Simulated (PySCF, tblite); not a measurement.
# C₅H₁₃BF₃P: geometry, infrared bands and NMR shifts

What infrared bands and NMR shifts should C₅H₁₃BF₃P (`C[P@H+]([B-](F)(F)F)C(C)(C)C`) show?

The runs use tblite 0.8.0 and PySCF 2.14.0, with density-fitted response routines of our own; the level of theory stands in each step. All values are computed, except where a source is named. Atoms are numbered from 0 throughout.

**1. Starting geometry**

23 atoms, charge 0, multiplicity 1; geometry from: force field or distance geometry start.

Bonds of the start (Å): C0–P1 1.80, P1–B2 1.87, B2–F3 1.48, B2–F4 1.45, B2–F5 1.45, P1–C6 1.80, C6–C7 1.50, C6–C8 1.53, C6–C9 1.51, C0–H10 1.13, C0–H11 1.09, C0–H12 1.11, P1–H13 1.41, C7–H14 1.12, C7–H15 1.10, C7–H16 1.12, C8–H17 1.11, C8–H18 1.12, C8–H19 1.11, C9–H20 1.12, C9–H21 1.10, C9–H22 1.10.

**2. Optimising the geometry with GFN2-xTB**

What the job is given:

```
{"job": {"kind": "relax", "xc": "GFN2-xTB", "basis": "xTB"}, "charge": 0, "multiplicity": 1}
C     -1.902100    -1.389400    -0.236800
P     -0.912300    -0.115600     0.561100
B     -1.786100     1.518400     0.324600
F     -2.806700     1.374200    -0.732800
F     -2.457100     1.848900     1.572100
F     -0.914100     2.590400    -0.111600
C      0.805000    -0.086600     0.007600
C      0.857300     0.321400    -1.433100
C      1.611300     0.956300     0.775100
C      1.523100    -1.394100     0.212600
H     -2.709000    -1.661500     0.501100
H     -1.341200    -2.263600    -0.569700
H     -2.407400    -0.943100    -1.114300
H     -0.891500    -0.425600     1.940000
H      0.671700     1.416100    -1.551800
H      1.841100     0.102700    -1.873200
H      0.110500    -0.262200    -2.032200
H      2.611500     1.043500     0.304500
H      1.760800     0.578000     1.815300
H      1.085200     1.926800     0.843400
H      2.613600    -1.195500     0.068900
H      1.230000    -2.166000    -0.511400
H      1.401600    -1.746500     1.250800
```

Run with:

```sh
> OMP_NUM_THREADS=1 python probes_run.py task.json out
```

One launch serves the whole session: the jobs run in the order shown.

**Question.** After this job, these run on its result: GFN2-xTB harmonic vibrations, gas phase; GIAO PBE0/pcSseg-1 NMR shielding, non-relativistic, gas phase. What will the session give for the following? strongest single infrared mode (GFN2-xTB); zero-point energy (GFN2-xTB); ¹³C shifts against TMS (PBE0/pcSseg-1); ¹H shifts against TMS (PBE0/pcSseg-1); ³¹P shifts against H3PO4 (PBE0/pcSseg-1); ¹¹B shifts against BF3·OEt2 (PBE0/pcSseg-1); ¹⁹F shifts against CFCl3 (PBE0/pcSseg-1); surface potential, least and greatest.

**Answer**, as computed:

| quantity | value |
| --- | --- |
| strongest single infrared mode (GFN2-xTB) | 528 cm⁻¹, 403 km/mol |
| zero-point energy (GFN2-xTB) | 111.5 kcal/mol |
| ¹³C shifts against TMS (PBE0/pcSseg-1) | 31.8, 28.2, 0.1 ppm |
| ¹H shifts against TMS (PBE0/pcSseg-1) | 3.77, 1.39, 1.29 ppm |
| ³¹P shifts against H3PO4 (PBE0/pcSseg-1) | -46.7 ppm |
| ¹¹B shifts against BF3·OEt2 (PBE0/pcSseg-1) | -1.2 ppm |
| ¹⁹F shifts against CFCl3 (PBE0/pcSseg-1) | -139.4 ppm |
| surface potential, least and greatest | -1.61 V and 1.29 V |

In words: Relaxing lowered the energy by 0.869 eV in 140 steps; the bonded pair that moved most is P1–B2, from 1.868 to 2.093 Å. No mode is imaginary among the 63: a minimum at this level. The strongest single mode, at 528 cm⁻¹, moves mainly B2. Unscaled tight-binding wavenumbers are off by several per cent, some by more. Its intensities can rank the bands wrongly. At PBE0/pcSseg-1: The largest span, 130 ppm, is at P1, where the paramagnetic term is -608 ppm.

Wall time with 23 atoms in the input: PBE0/pcSseg-1 NMR shielding in PySCF, 69 s, on one thread of Arm Neoverse V1. The hosts were shared, so the times are rough.
